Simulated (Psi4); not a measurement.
# C3H9Sb (SMILES C[Sb](C)C) at 3 levels

Aim: a comparison of 3 runs (CAM-B3LYP/def2-SVP, PBE0/def2-SVP, wB97X/def2-SVP) of C3H9Sb. 

The calculation is run with Psi4 1.11.

## Step 1: Starting point

C3H9Sb has 13 atoms, charge 0, and is taken as a singlet. SMILES: `C[Sb](C)C`. One bond was lengthened or shortened from a relaxed shape.

Bond lengths: C1–Sb2 2.157 Å, Sb2–C3 2.157 Å, Sb2–C4 2.481 Å, C1–H5 1.091 Å, C1–H6 1.091 Å, C1–H7 1.091 Å, C3–H8 1.091 Å, C3–H9 1.091 Å, C3–H10 1.091 Å, C4–H11 1.091 Å, C4–H12 1.091 Å, C4–H13 1.091 Å. Some angles: C1–Sb2–C3 94.6°, C1–Sb2–C4 94.6°, C3–Sb2–C4 94.6°, Sb2–C1–H5 109.7°, Sb2–C1–H6 110.0°, Sb2–C1–H7 109.7°, Sb2–C3–H8 110.0°, Sb2–C3–H9 109.7°, Sb2–C3–H10 109.7°, Sb2–C4–H11 109.7°.

## Step 2: The energy at CAM-B3LYP/def2-SVP (core potential) (run 1)

calc.dat reads:

```
memory 2.2 GB

molecule system {
  C     -0.402168     1.834035    -0.671103
  Sb     0.877492     0.141925    -1.061083
  C      1.772852     0.145695     0.901347
  C     -0.846730    -1.547890    -0.491030
  H      0.193412     2.747455    -0.647053
  H     -0.908498     1.706505     0.286817
  H     -1.145368     1.923315    -1.464403
  H      0.997832     0.222655     1.665327
  H      2.337332    -0.775705     1.049747
  H      2.455802     0.991285     0.991987
  H     -0.382820    -2.531060    -0.402650
  H     -1.598280    -1.586820    -1.280530
  H     -1.326820    -1.287750     0.453470
  units angstrom
  symmetry c1
  no_reorient
  no_com
}

set reference rks
set puream true
set e_convergence 1e-09
set d_convergence 1e-08
set scf_type pk
set dft_radial_points 99
set dft_spherical_points 590

e_tot, wfn = energy('cam-b3lyp/def2-SVP', return_wfn=True)
oeprop(wfn, 'DIPOLE', 'MULLIKEN_CHARGES', 'MAYER_INDICES')
```

Started as:

```bash
$ psi4 calc.dat calc.out -n 1
```

calc.out:

```text
[...]
    !!!  WARNING: ECP capability is in beta. Please check occupations closely.  !!!
[...]
  Running in c1 symmetry.
[...]
  Nuclear repulsion =  201.123291944105205
[...]
  Multiplicity = 1
[...]
  Nalpha       = 25
  Nbeta        = 25
[...]
    Number of basis functions: 113
[...]
   @RKS iter   1:  -359.27690724370825   -2.12251e+00   8.36742e-03 DIIS/ADIIS
[...]
   @RKS iter  12:  -359.77343811959150   -1.41540e-11   9.15910e-09 DIIS
[...]
    Orbital Energies [Eh]
    ---------------------
    Doubly Occupied:
       1A    -10.251458     2A    -10.251403     3A    -10.251379
       4A     -5.772768     5A     -4.003352     6A     -4.002570
       7A     -3.996732     8A     -1.357830     9A     -1.357412
      10A     -1.352826    11A     -1.352176    12A     -1.349712
      13A     -0.783073    14A     -0.748981    15A     -0.733354
      16A     -0.572556    17A     -0.480657    18A     -0.475905
      19A     -0.465160    20A     -0.459637    21A     -0.449601
      22A     -0.447954    23A     -0.353282    24A     -0.327558
      25A     -0.278395
[...]
  @RKS Final Energy:  -359.77343811959150
   => Energetics <=
    Nuclear Repulsion Energy =            201.1232919441052047
    One-Electron Energy =                -979.3267752865469902
    Two-Electron Energy =                 446.3391643892490492
    DFT Exchange-Correlation Energy =     -27.9091191663987210
    Empirical Dispersion Energy =           0.0000000000000000
    VV10 Nonlocal Energy =                  0.0000000000000000
    Total Energy =                       -359.7734381195915034
[...]
 Multipole Moments:
 ------------------------------------------------------------------------------------
     Multipole            Electronic (a.u.)      Nuclear  (a.u.)        Total (a.u.)
 ------------------------------------------------------------------------------------
 L = 1.  Multiply by 2.5417464519 to convert [e a0] to [Debye]
 Dipole X            :        -45.2118392           45.2563556            0.0445163
 Dipole Y            :        -13.5101888           13.7292288            0.2190400
 Dipole Z            :         48.0156855          -47.8420319            0.1736536
 Magnitude           :                                                    0.2830474
[...]
  Mulliken Charges: (a.u.)
   Center  Symbol    Alpha    Beta     Spin     Total
       1     C     3.13240  3.13240  0.00000 -0.26479
       2    SB    11.29510 11.29510  0.00000  0.40980
       3     C     3.13240  3.13240  0.00000 -0.26481
       4     C     3.14510  3.14510  0.00000 -0.29020
       5     H     0.47736  0.47736  0.00000  0.04527
       6     H     0.47483  0.47483  0.00000  0.05035
       7     H     0.47528  0.47528  0.00000  0.04943
       8     H     0.47481  0.47481  0.00000  0.05039
       9     H     0.47529  0.47529  0.00000  0.04942
      10     H     0.47737  0.47737  0.00000  0.04526
      11     H     0.47968  0.47968  0.00000  0.04064
[...]
```

Run time: 35 s. Hardware: 1 thread of Intel Xeon Platinum 8488C (Sapphire Rapids), shared host; peak memory 1 GiB.

## Step 3: The energy at PBE0/def2-SVP (core potential) (run 2)

calc.py reads:

```python
import psi4

psi4.set_memory('2200 MB')
psi4.set_num_threads(1)
psi4.set_output_file('c3h9sb.out', False)

m = psi4.geometry("""
0 1
C
Sb 1 2.157047
C 2 2.157039 1 94.61132
C 2 2.4806 3 94.62532 1 -95.02151
H 1 1.090702 2 109.6939 3 72.94266
H 1 1.090983 5 109.38773 2 120.76145
H 1 1.090707 5 108.63651 6 119.34442
H 3 1.090983 2 110.01948 1 47.6505
H 3 1.090705 8 109.38813 2 -120.57106
H 3 1.090715 9 108.63632 8 119.34294
H 4 1.090709 2 109.69603 3 -72.90416
H 4 1.090712 11 108.63572 2 119.89241
H 4 1.090981 11 109.38737 12 119.34362
units angstrom
symmetry c1
""")

options = {'basis': 'def2-SVP', 'reference': 'rks', 'puream': True, 'e_convergence': 1e-09, 'd_convergence': 1e-08, 'scf_type': 'pk', 'dft_radial_points': 99, 'dft_spherical_points': 590}
psi4.set_options(options)

e, wfn = psi4.energy("pbe0", return_wfn=True)
psi4.oeprop(wfn, "QUADRUPOLE", "WIBERG_LOWDIN_INDICES", "LOWDIN_CHARGES")
print(f'total energy {e:.8f} hartree = {e * 27.211386:.5f} eV')
```

Started as:

```bash
$ python calc.py
```

c3h9sb.out:

```text
[...]
    !!!  WARNING: ECP capability is in beta. Please check occupations closely.  !!!
[...]
  Running in c1 symmetry.
[...]
  Nuclear repulsion =  201.123277578959204
[...]
  Multiplicity = 1
[...]
  Nalpha       = 25
  Nbeta        = 25
[...]
    Number of basis functions: 113
[...]
   @RKS iter   1:  -359.13815285466035   -1.85483e+00   9.14386e-03 ADIIS/DIIS
[...]
   @RKS iter  12:  -359.72420977373508   -3.46745e-12   4.43950e-09 DIIS
[...]
    Orbital Energies [Eh]
    ---------------------
    Doubly Occupied:
       1A    -10.228176     2A    -10.227883     3A    -10.227863
       4A     -5.745598     5A     -3.965629     6A     -3.964909
       7A     -3.959407     8A     -1.303876     9A     -1.303439
      10A     -1.299091    11A     -1.298401    12A     -1.296097
      13A     -0.722061    14A     -0.690658    15A     -0.674983
      16A     -0.512295    17A     -0.425796    18A     -0.421541
      19A     -0.411249    20A     -0.406266    21A     -0.395971
      22A     -0.394356    23A     -0.306814    24A     -0.282337
      25A     -0.234776
[...]
  @RKS Final Energy:  -359.72420977373508
   => Energetics <=
    Nuclear Repulsion Energy =            201.1232775789592040
    One-Electron Energy =                -979.4433138415921576
    Two-Electron Energy =                 448.1374286450896420
    DFT Exchange-Correlation Energy =     -29.5416021561918107
    Empirical Dispersion Energy =           0.0000000000000000
    VV10 Nonlocal Energy =                  0.0000000000000000
    Total Energy =                       -359.7242097737350832
[...]
 Multipole Moments:
 ------------------------------------------------------------------------------------
     Multipole            Electronic (a.u.)      Nuclear  (a.u.)        Total (a.u.)
 ------------------------------------------------------------------------------------
 L = 1.  Multiply by 2.5417464519 to convert [e a0] to [Debye]
 Dipole X            :        -22.3251474           22.2448863           -0.0802612
 Dipole Y            :         17.4318244          -17.6462713           -0.2144469
 Dipole Z            :         16.0862987          -16.2841265           -0.1978278
 Magnitude           :                                                    0.3025974
 L = 2.  Multiply by 1.3450342976 to convert [e a0^2] to [Debye ang]
 Quadrupole XX       :       -233.8974678          198.4260597          -35.4714081
 Quadrupole XY       :        -40.7827593           41.2960976            0.5133384
[...]
```

Standard output:

```text
total energy -359.72420977 hartree = -9788.59433 eV
```

Wall time 32 s (1 thread of Intel Xeon Platinum 8488C (Sapphire Rapids), shared host); peak memory 0.87 GiB.

## Step 4: Energy and forces at wB97X/def2-SVP (core potential) (run 3)

c3h9sb.json reads:

```json
{
 "schema_name": "qcschema_input",
 "schema_version": 1,
 "molecule": {
  "schema_name": "qcschema_molecule",
  "schema_version": 2,
  "symbols": ["C", "Sb", "C", "C", "H", "H", "H", "H", "H", "H", "H", "H", "H"],
  "geometry": [-0.75998738, 3.46582385, -1.26820087, 1.65821956, 0.26819938, -2.00515627, 3.35020474, 0.27532365, 1.70329897, -1.6000878, -2.92508817, -0.92791222, 0.36549571, 5.19193749, -1.22275296, -1.7168124, 3.22482708, 0.54200558, -2.16443183, 3.6345386, -2.76732061, 1.8856292, 0.42075697, 3.14701194, 4.41691734, -1.46587, 1.98373433, 4.6407932, 1.87325716, 1.87458375, -0.72342496, -4.7830102, -0.76089822, -3.02031147, -2.99865521, -2.41985099, -2.50732642, -2.43349482, 0.85693411],
  "molecular_charge": 0,
  "molecular_multiplicity": 1,
  "fix_symmetry": "c1"
 },
 "driver": "gradient",
 "model": {
  "method": "wb97x",
  "basis": "def2-SVP"
 },
 "keywords": {
  "puream": true,
  "e_convergence": 1e-09,
  "d_convergence": 1e-08,
  "scf_type": "pk",
  "dft_radial_points": 99,
  "dft_spherical_points": 590,
  "scf_properties": ["DIPOLE", "MULLIKEN_CHARGES", "LOWDIN_CHARGES"]
 }
}
```

Started as:

```bash
$ psi4 --qcschema c3h9sb.json -n 1 --memory 2200MB
```

stdout, cut to the lines that bear on the results:

```text
[...]
    !!!  WARNING: ECP capability is in beta. Please check occupations closely.  !!!
[...]
  Running in c1 symmetry.
[...]
  Nuclear repulsion =  201.123291989432545
[...]
  Multiplicity = 1
[...]
  Nalpha       = 25
  Nbeta        = 25
[...]
    Number of basis functions: 113
[...]
   @RKS iter   1:  -359.51428240812930   -2.41988e+00   7.01594e-03 ADIIS/DIIS
[...]
   @RKS iter  13:  -359.87772427883624   -2.16005e-12   1.74961e-09 DIIS
[...]
  @RKS Final Energy:  -359.87772427883624
   => Energetics <=
    Nuclear Repulsion Energy =            201.1232919894325448
    One-Electron Energy =                -979.2321777674801524
    Two-Electron Energy =                 444.7624642322427349
    DFT Exchange-Correlation Energy =     -26.5313027330313957
    Empirical Dispersion Energy =           0.0000000000000000
    VV10 Nonlocal Energy =                  0.0000000000000000
    Total Energy =                       -359.8777242788362400
[...]
 Multipole Moments:
 ------------------------------------------------------------------------------------
     Multipole            Electronic (a.u.)      Nuclear  (a.u.)        Total (a.u.)
 ------------------------------------------------------------------------------------
[...]
  -Total Gradient:
     Atom            X                  Y                   Z
    ------   -----------------  -----------------  -----------------
       1       -0.002034428998     0.005917557581     0.000404310942
       2        0.030991808019     0.032730295426    -0.007710647934
       3        0.003915645360     0.001287954472     0.004712733451
       4       -0.030086438364    -0.029520248068     0.009911468826
       5       -0.003568210511    -0.005630779427    -0.000220758858
       6        0.003109923126    -0.000194896522    -0.004910909134
       7        0.004419556718    -0.001017173847     0.004066421069
       8        0.003383257130    -0.000391876694    -0.004713837343
       9       -0.003263047508     0.004927726366    -0.001468833569
      10       -0.004153619228    -0.005168094270    -0.000665121325
      11       -0.005730881504     0.003966636165    -0.000042544381
      12        0.002591787925    -0.002496989364     0.005967282209
[...]
```

Wall time 63 s (1 thread of Intel Xeon Platinum 8488C (Sapphire Rapids), shared host); peak memory 1 GiB.

## Step 5: Overview of the runs

```
run                                level      task  energy (Eh)  dipole moment (D)  HOMO energy (eV)  LUMO energy (eV)  wall time
  1  CAM-B3LYP/def2-SVP (core potential)    energy  -359.773438               0.72             -7.58              0.84       35 s
  2       PBE0/def2-SVP (core potential)    energy  -359.724210               0.77             -6.39             -0.17       32 s
  3      wB97X/def2-SVP (core potential)  gradient  -359.877724               0.75             -8.49              1.79       63 s
```

## Step 6: What came out

```
                       quantity          value
            run 3: total energy  -359.87772 Eh
           run 3: dipole moment         0.75 D
             run 3: HOMO energy       -8.49 eV
             run 3: LUMO energy        1.79 eV
           run 3: HOMO–LUMO gap       10.28 eV
run 3: largest force on an atom     2.352 eV/Å
```

In words: The dipole moment (its size) runs from 0.72 D (CAM-B3LYP/def2-SVP) to 0.77 D (PBE0/def2-SVP). The HOMO–LUMO gap runs from 6.22 eV (PBE0/def2-SVP) to 10.28 eV (wB97X/def2-SVP). Totals of different functionals can't be ranked against each other. All runs together took 2.2 min, the longest 63 s.
